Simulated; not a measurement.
# AlB2Ru3: one candidate of a structure search, part 4 of 4

The task: take a trial cell of AlB2Ru3 to zero force and stress.

DFT PBE, scalar-relativistic, plane waves, PAW. Earlier steps stand in the parts before.

**6. Variant: mp_grid.shift [0.5, 0.5, 0.5]**

Input file input.yaml:

```yaml
crystal:
  lattice:
    - [4.1724062812, 0.0, 0.0]
    - [0.0, 4.1724062812, 0.0]
    - [0.0, 0.0, 4.8720821836]
  atoms:
    - { symbol: Al, position: [0.5, 0.5, 0.0] }
    - { symbol: B, position: [0.0, 0.5, 0.0] }
    - { symbol: B, position: [0.5, 0.0, 0.0] }
    - { symbol: Ru, position: [0.0, 0.0, 0.0] }
    - { symbol: Ru, position: [0.0, 0.0, 0.5], spin: 0.89 }
    - { symbol: Ru, position: [0.5, 0.5, 0.5], spin: 0.39 }
basis:
  ecutwfc: 420
kpoints:
  mp_grid: { grid: [10, 10, 8], shift: [0.5, 0.5, 0.5] }
hamiltonian:
  xc: pbe
scf:
  occupations: { method: gaussian, width: 0.1 }
output:
  forces: true
  eigenvalues: true
  stress: true
magnetization:
  spin_polarized: true
```

Started as:

```
$ dft run input.yaml --threads 1 --pin off --max-ram 2560MiB --backend cpu --events-out ev --progress --plain --runs-dir out
```

Standard output:

```text
Warning: RAYON_NUM_THREADS=1 ignored (pool sized by the plan → 1); use --threads N
Engine: dft, aarch64-unknown-linux-gnu
Pseudopotentials: kind: paw
Pseudopotential: Al, paw, valence charge 3, recommended cutoff 420 eV (normal), Al.paw
Pseudopotential: B, paw, valence charge 3, recommended cutoff 420 eV (normal), B.paw
Pseudopotential: Ru, paw, valence charge 16, recommended cutoff 420 eV (normal), Ru.paw
Functional definition: PBE
  parameter kappa = 0.804
  parameter beta = 0.06672455060314922
  exchange = pbe_x(kappa = kappa, mu = beta*pi^2/3)
  correlation = pbe_c(beta = beta)
Crystal: 6 atoms, lattice volume = 84.818 Å³
Basis set: ecut = 420 eV, 1641 PW (Γ), exchange–correlation on 60×60×72 points (8 copies of the dense FFT grid, shifted against one another)
Bands: 36, of which v1, the nominal top of the filled ones, is band 29 counted from 1 (28 counted from 0)
Symmetry: 16 space group operations
Space group: P4/mmm (ITA 123), of the structure as read, at distance tolerance 4.4e-5 Å
Magnetic group: BNS 123.339 (UNI 999), of the structure as read, at distance tolerance 4.4e-5 Å
k-points: 60 of 800
Non-local potential: Al, projectors of the file, l = 0: 2, l = 1: 2, l = 2: 1
Non-local potential: B, projectors of the file, l = 0: 2, l = 1: 2, l = 2: 1
Non-local potential: Ru, projectors of the file, l = 0: 3, l = 1: 2, l = 2: 2, l = 3: 1
PAW form: soft (Blöchl's): semilocal exchange-correlation on the pseudo side does not see the compensation charge
PAW one-centre angular grid: Al, 110 points (default); XC on 64 Gauss nodes
PAW one-centre angular grid: B, 110 points (default); XC on 64 Gauss nodes
PAW one-centre angular grid: Ru, 590 points (default); XC on 64 Gauss nodes
Initial density: superposition of atomic densities (chi_scale 0.1, normalization cell, long waves kept (reshape's long-wave potential 0.00 eV rms))
Starting moments: Σ|m| = 1.28 μB on 2 of 6 sites
Initial wavefunctions: pseudopotential atomic-orbital guess
Functional: x = pbe(κ = 0.804, μ = 0.2195149727645171), c = pbe(β = 0.06672455060314922)
SCF iter   1: F=—  HF=-18482.965980 eV  |F-HF|=—  |Δ(HF+E_count)|=         —  Δρ=8.01e-2 (↑8.01e-2 ↓6.99e-2)  dr2=3.40e1  dr2_m=8.41e-2  M=0.566 μB ∫|m|=0.632 μB  β_m=0.30  ethr=3.10e-3  ⟨swp⟩=5.8  Hψ=16239  notcnv=0
Mixer restart at iter 1: flushing history
preconditioner: auto → Kerker (q_TF=auto, 2.553 Å⁻¹)  [metal: Δε(μ)=0.006 eV  Ē_g=5.242 eV  σ=0.100 eV  W_gap=0.04  n_scr=26 (ndim 8)  ℏωp=23.2 eV  f_vac=0.000  D(μ)=6.51/eV (n_scr^D=80)]
spin=Collinear: Kerker preconditioning applied to the charge; magnetization (m = ρ↑ − ρ↓) channel mixes plain (no charge-response kernel on spin).
SCF iter   2: F=—  HF=-18478.737065 eV  |F-HF|=—  |Δ(HF+E_count)|=    4.23e0  Δρ=3.80e-2 (↑3.80e-2 ↓2.90e-2)  dr2=8.60e0  dr2_m=5.83e-2  M=0.583 μB ∫|m|=0.660 μB  β_m=0.39  ethr=3.10e-3  ⟨swp⟩=2.6  Hψ=9178  notcnv=0  defer=162
SCF iter   3: F=—  HF=-18477.528920 eV  |F-HF|=—  |Δ(HF+E_count)|=    1.21e0  Δρ=1.33e-2 (↑1.33e-2 ↓1.22e-2)  dr2=6.93e-1  dr2_m=2.18e-2  M=0.739 μB ∫|m|=0.808 μB  β_m=0.43  ethr=3.10e-3  ⟨swp⟩=2.3  Hψ=7241  notcnv=0  defer=166
SCF iter   4: F=—  HF=-18477.494551 eV  |F-HF|=—  |Δ(HF+E_count)|=   3.44e-2  Δρ=8.81e-3 (↑8.81e-3 ↓7.61e-3)  dr2=1.42e-1  dr2_m=1.01e-2  M=0.771 μB ∫|m|=0.848 μB  β_m=0.71  ethr=1.22e-3  ⟨swp⟩=2.1  Hψ=5796  notcnv=0  defer=171
SCF iter   5: F=—  HF=-18477.655615 eV  |F-HF|=—  |Δ(HF+E_count)|=   1.61e-1  Δρ=2.88e-3 (↑2.88e-3 ↓2.05e-3)  dr2=1.29e-2  dr2_m=2.33e-3  M=0.805 μB ∫|m|=0.902 μB  β_m=0.86  ethr=2.50e-4  ⟨swp⟩=2.0  Hψ=7737  notcnv=0  defer=172
SCF iter   6: F=—  HF=-18477.661135 eV  |F-HF|=—  |Δ(HF+E_count)|=   5.52e-3  Δρ=1.32e-3 (↑9.03e-4 ↓1.32e-3)  dr2=1.07e-3  dr2_m=8.64e-4  M=0.869 μB ∫|m|=0.986 μB  β_m=0.93  ethr=2.26e-5  ⟨swp⟩=2.0  Hψ=6305  notcnv=0  defer=166
SCF iter   7: F=—  HF=-18477.661515 eV  |F-HF|=—  |Δ(HF+E_count)|=   3.80e-4  Δρ=7.71e-4 (↑5.20e-4 ↓7.71e-4)  dr2=5.55e-4  dr2_m=2.59e-4  M=0.905 μB ∫|m|=1.035 μB  β_m=0.96  ethr=1.87e-6  ⟨swp⟩=2.2  Hψ=8276  notcnv=0  defer=164
SCF iter   8: F=—  HF=-18477.661556 eV  |F-HF|=—  |Δ(HF+E_count)|=   4.16e-5  Δρ=2.93e-4 (↑2.93e-4 ↓1.73e-4)  dr2=9.91e-5  dr2_m=2.99e-5  M=0.931 μB ∫|m|=1.074 μB  β_m=0.98  ethr=9.73e-7  ⟨swp⟩=2.0  Hψ=7094  notcnv=0  defer=164
SCF iter   9: F=—  HF=-18477.661558 eV  |F-HF|=—  |Δ(HF+E_count)|=   1.40e-6  Δρ=1.28e-4 (↑1.28e-4 ↓7.24e-5)  dr2=2.82e-5  dr2_m=4.74e-6  M=0.941 μB ∫|m|=1.090 μB  β_m=0.99  ethr=1.74e-7  ⟨swp⟩=2.4  Hψ=6932  notcnv=0  defer=164
SCF iter  10: F=—  HF=-18477.661561 eV  |F-HF|=—  |Δ(HF+E_count)|=   3.60e-6  Δρ=6.31e-5 (↑6.31e-5 ↓5.29e-5)  dr2=2.88e-6  dr2_m=2.19e-6  M=0.945 μB ∫|m|=1.095 μB  β_m=1.00  ethr=4.95e-8  ⟨swp⟩=2.0  Hψ=6238  notcnv=0  defer=164
SCF iter  11: F=—  HF=-18478.339597 eV  |F-HF|=—  |Δ(HF+E_count)|=         —  Δρ=4.01e-2 (↑4.01e-2 ↓3.93e-2)  dr2=1.43e-3  dr2_m=1.23e0  M=-0.815 μB ∫|m|=1.167 μB  β_m=1.00  ethr=5.04e-9  ⟨swp⟩=2.0  Hψ=7513  notcnv=0  defer=164
Mixer restart at iter 11: flushing history
SCF iter  12: F=—  HF=-18477.666528 eV  |F-HF|=—  |Δ(HF+E_count)|=   6.73e-1  Δρ=7.79e-3 (↑7.79e-3 ↓7.32e-3)  dr2=7.94e-4  dr2_m=4.42e-2  M=-0.760 μB ∫|m|=0.866 μB  β_m=1.00  ethr=8.77e-5  ⟨swp⟩=2.1  Hψ=8237  notcnv=0  defer=166
SCF iter  13: F=—  HF=-18477.660932 eV  |F-HF|=—  |Δ(HF+E_count)|=   5.60e-3  Δρ=3.14e-3 (↑3.14e-3 ↓3.11e-3)  dr2=1.23e-4  dr2_m=7.54e-3  M=-0.818 μB ∫|m|=0.934 μB  β_m=1.00  ethr=1.39e-6  ⟨swp⟩=2.5  Hψ=8896  notcnv=0  defer=149
SCF iter  14: F=—  HF=-18477.661527 eV  |F-HF|=—  |Δ(HF+E_count)|=   5.95e-4  Δρ=1.05e-3 (↑1.03e-3 ↓1.05e-3)  dr2=8.98e-4  dr2_m=7.14e-4  M=-0.877 μB ∫|m|=1.010 μB  β_m=1.00  ethr=2.16e-7  ⟨swp⟩=3.1  Hψ=11109  notcnv=0  defer=149
SCF iter  15: F=—  HF=-18477.661864 eV  |F-HF|=—  |Δ(HF+E_count)|=   3.37e-4  Δρ=1.16e-3 (↑1.16e-3 ↓8.49e-4)  dr2=4.42e-3  dr2_m=2.03e-4  M=-0.920 μB ∫|m|=1.058 μB  β_m=0.78  ethr=2.16e-7  ⟨swp⟩=3.2  Hψ=9297  notcnv=0  defer=149  recentre
SCF iter  16: F=—  HF=-18477.661528 eV  |F-HF|=—  |Δ(HF+E_count)|=   3.37e-4  Δρ=3.22e-4 (↑3.22e-4 ↓2.02e-4)  dr2=9.78e-5  dr2_m=4.22e-5  M=-0.927 μB ∫|m|=1.070 μB  β_m=0.73  ethr=2.16e-7  ⟨swp⟩=2.3  Hψ=7871  notcnv=0  defer=149
SCF iter  17: F=—  HF=-18477.661546 eV  |F-HF|=—  |Δ(HF+E_count)|=   1.80e-5  Δρ=2.01e-4 (↑2.01e-4 ↓1.50e-4)  dr2=1.62e-5  dr2_m=2.28e-5  M=-0.932 μB ∫|m|=1.077 μB  β_m=0.86  ethr=1.72e-7  ⟨swp⟩=2.2  Hψ=5852  notcnv=0  defer=149
SCF iter  18: F=—  HF=-18477.661559 eV  |F-HF|=—  |Δ(HF+E_count)|=   1.36e-5  Δρ=7.87e-5 (↑6.56e-5 ↓7.87e-5)  dr2=4.36e-6  dr2_m=3.39e-6  M=-0.944 μB ∫|m|=1.093 μB  β_m=0.93  ethr=2.84e-8  ⟨swp⟩=2.0  Hψ=7539  notcnv=0  defer=149
SCF iter  19: F=—  HF=-18477.661561 eV  |F-HF|=—  |Δ(HF+E_count)|=         —  Δρ=2.85e-5 (↑2.60e-5 ↓2.85e-5)  dr2=1.77e-6  dr2_m=2.74e-7  M=-0.948 μB ∫|m|=1.099 μB  ethr=7.65e-9  ⟨swp⟩=2.0  Hψ=7583  notcnv=0  defer=149
Mixer restart at iter 19: flushing history
SCF iter  20: F=—  HF=-18477.661562 eV  |F-HF|=—  |Δ(HF+E_count)|=         —  Δρ=3.01e-5 (↑3.01e-5 ↓1.53e-5)  dr2=2.20e-6  dr2_m=1.58e-7  M=0.948 μB ∫|m|=1.100 μB  β_m=0.93  ethr=5.04e-9  ⟨swp⟩=4.3  Hψ=11163  notcnv=0  defer=138
SCF iter  21: F=—  HF=-18477.661562 eV  |F-HF|=—  |Δ(HF+E_count)|=   4.38e-7  Δρ=4.04e-5 (↑3.04e-5 ↓4.04e-5)  dr2=5.66e-6  dr2_m=2.00e-7  M=0.949 μB ∫|m|=1.101 μB  β_m=0.69  ethr=3.87e-9  ⟨swp⟩=2.0  Hψ=8233  notcnv=0  defer=134  recentre
SCF iter  22: F=—  HF=-18477.661562 eV  |F-HF|=—  |Δ(HF+E_count)|=   4.15e-7  Δρ=1.29e-5 (↑1.29e-5 ↓1.02e-5)  dr2=1.25e-7  dr2_m=8.63e-8  M=0.949 μB ∫|m|=1.100 μB  β_m=0.84  ethr=3.87e-9  ⟨swp⟩=2.1  Hψ=6377  notcnv=0  defer=134
SCF iter  23: F=—  HF=-18477.661562 eV  |F-HF|=—  |Δ(HF+E_count)|=   1.25e-8  Δρ=7.66e-6 (↑7.11e-6 ↓7.66e-6)  dr2=7.54e-8  dr2_m=3.06e-8  M=0.949 μB ∫|m|=1.101 μB  β_m=0.92  ethr=2.20e-10  ⟨swp⟩=2.0  Hψ=7606  notcnv=0  defer=134
SCF iter  24: F=—  HF=-18477.661562 eV  |F-HF|=—  |Δ(HF+E_count)|=   6.63e-9  Δρ=2.45e-6 (↑2.15e-6 ↓2.45e-6)  dr2=2.99e-9  dr2_m=3.17e-9  M=0.949 μB ∫|m|=1.102 μB  β_m=0.96  ethr=1.32e-10  ⟨swp⟩=2.0  Hψ=6990  notcnv=0  defer=134
SCF iter  25: F=-18477.661562 eV  HF=-18477.661562 eV  |F-HF|=9.86e-9  |Δ(HF+E_count)|=  9.97e-10  Δρ=1.38e-6 (↑1.38e-6 ↓1.03e-6)  dr2=1.07e-8  dr2_m=1.36e-10  M=0.950 μB ∫|m|=1.102 μB  ethr=5.25e-12  ⟨swp⟩=5.6  Hψ=15545  notcnv=0
SCF 1 converged in 25 iterations: F = -18477.661562 eV  dr2 = 1.07e-8
SCF converged after 25 iterations
Magnetization: 0.9495 μB (28.9748 up, 28.0252 down)
Absolute magnetization: 1.1024 μB (∫|ρ↑−ρ↓|, with the PAW one-centre terms)
Spin contamination: 0.0540 ħ² per cell (⟨S²⟩ above its minimum at these occupations)
Per-site moments (μB) at R_I (Å): [(-0.0043102717333572075, 0.8605587954974999), (-0.0009828439394627701, 0.8605587954974999), (-0.0009828439394629575, 0.8605587954974999), (-0.03202441254831168, 0.8605587954974999), (0.28474765622555465, 1.0048669503674998), (0.5690238136060104, 1.0048669503674998)]
Free energy (F): -18477.661562 eV
Harris-Foulkes:  -18477.661562 eV  (|F-HF|=9.86e-9)
Internal energy: -18477.629416 eV  (E = F + TS)
E sigma→0 (E₀):  -18477.645489 eV
Entropy (-TS):   -0.032146 eV (-5.358 meV/atom)
Fermi energy:    13.566688 eV
--- Per-component energies (eV) ---
  E_band       = -534.355711
  E_kinetic    = 1655.593500
  E_local      = -5888.180197  (includes V_loc(G=0)·N_el)
  E_nonlocal   = 1075.298588
  E_hartree    = 2058.025606
  E_xc         = -668.976013
  E_vxc        = -813.689782  (∫ρ·V_xc dr)
  E_paw        = -11010.461999  (= ΣΔE_a)
  E_vpaw       = -679.426191  (= ΣTr[D̂ρ^β])
  E_aug_tail   = -0.000526  (compensation charges beyond the density's cutoff)
  E_ewald      = -5698.928374
  E_smearing   = -0.032146  (= −TS)
  E_closure    = -0.000000  (closes the sum)
  Σ components = -18477.661562   (vs F -18477.661562, Δ=0.00e0)
--- Forces (eV/Å), atoms counted from 1 ---
  atom   1  Al     0.00000000     0.00000000     0.00000000
  atom   2  B      0.00000000     0.00000000     0.00000000
  atom   3  B     -0.00000000     0.00000000     0.00000000
  atom   4  Ru    -0.00000000     0.00000000     0.00000000
  atom   5  Ru    -0.00000000     0.00000000     0.00000000
  atom   6  Ru     0.00000000    -0.00000000     0.00000000
  max |Σ_I F_I| component: 1.06e-29 eV/Å
--- Stress (GPa, compression-positive) ---
        0.285461       0.000000       0.000000
        0.000000       0.285461       0.000000
        0.000000       0.000000       0.429001
  P = ⅓ Tr σ = 0.3333 GPa (3.333 kbar)
--- Band table (eV; the first three rows and the last of 120) ---
  k-point 0 ↑: bands = ["-59.5934", "-58.9128", "-58.5092", "-30.0266", "-29.6800", "-29.6800", "-28.8503", "-28.8467", "-28.6839", "-28.5813", "-28.5776", "-28.4371", "2.8173", "6.2986", "8.6313", "9.4948", "9.5836", "9.6896", "10.0322", "10.1291", "10.4298", "10.7168", "10.8463", "11.4685", "11.9961", "12.5890", "12.6577", "13.9420", "14.2221", "14.2294", "14.9212", "15.1230", "15.2717", "15.4347", "16.8115", "17.6616"]
  k-point 1 ↑: bands = ["-59.5903", "-58.9162", "-58.5092", "-29.9386", "-29.6783", "-29.6782", "-28.8521", "-28.8485", "-28.7819", "-28.5815", "-28.5777", "-28.4379", "2.9048", "6.3341", "8.7930", "9.3317", "9.4844", "9.5315", "10.0978", "10.2241", "10.4828", "10.6855", "10.8544", "11.3988", "12.4049", "12.8064", "13.0110", "13.7310", "13.7434", "13.9588", "14.9296", "15.1912", "15.5722", "15.6157", "16.8420", "17.5267"]
  k-point 2 ↑: bands = ["-59.5860", "-58.9211", "-58.5091", "-29.7802", "-29.6758", "-29.6758", "-28.9545", "-28.8547", "-28.8511", "-28.5817", "-28.5779", "-28.4389", "3.0381", "6.3867", "8.4228", "9.2182", "9.3736", "9.9694", "10.3483", "10.4684", "10.6219", "10.6842", "10.9413", "11.2527", "12.6601", "13.0588", "13.0588", "13.1444", "13.3130", "13.9637", "14.9263", "15.2903", "15.7935", "15.8996", "16.6348", "16.8636"]
  k-point 59 ↓: bands = ["-59.6130", "-58.6950", "-58.0589", "-29.7095", "-29.7094", "-29.6143", "-28.9439", "-28.5893", "-28.5873", "-28.0699", "-28.0679", "-28.0522", "5.6509", "6.3270", "6.3893", "8.5709", "8.7786", "9.3724", "9.4582", "10.8076", "11.2381", "11.2565", "11.3994", "12.4689", "12.4796", "12.6959", "13.1215", "13.4389", "13.4956", "13.6580", "13.6781", "14.7899", "15.0801", "15.3299", "16.9955", "17.6533"]
```

Wall time 52 s (1 thread of Arm Neoverse V2, shared host); peak memory 0.65 GiB.

```csv
run,ending,energy change,pressure (GPa),gap (eV),abs. moment (μB),force (eV/Å),cycles,time
step 5,converged,0,0.0,0.00,0.00,0.00,-,9 min
variant,converged,-2.3 meV/atom,0.3,0.00,1.10,0.00,25,52 s
```

Changing the k-point mesh moves the energy by -2.3 meV/atom, and the pressure goes from 0.0 to 0.3 GPa and the absolute moment goes from 0.00 to 1.10 μB. The energy is not variational in the mesh, so the sign tells nothing. The moments differ too, so a change of magnetic state is mixed in.

**7. Outcome**

This closing draws on all 4 parts. Changes of volume or cell count from the first structure of part 1.

```
                              quantity                                                                      value
symmetry at the end (tolerance 0.05 Å)                                               space group P4/mmm (No. 123)
                     conventional cell  a = 4.172 Å, b = 4.172 Å, c = 4.872 Å, α = 90.00°, β = 90.00°, γ = 90.00°
                                volume                                                              14.14 Å³/atom
              energy over the elements                                                              +1.30 eV/atom
                       gap on the mesh                                                               none (metal)
```

What this shows: The space group P4/mmm (No. 123) is kept, and the volume per atom grows by 1.8 % from the first guess. With a positive formation energy it can't be a ground state. No finished test with a distortion of lower symmetry is shown, so the end may be a saddle point. Other magnetic orders were not searched.
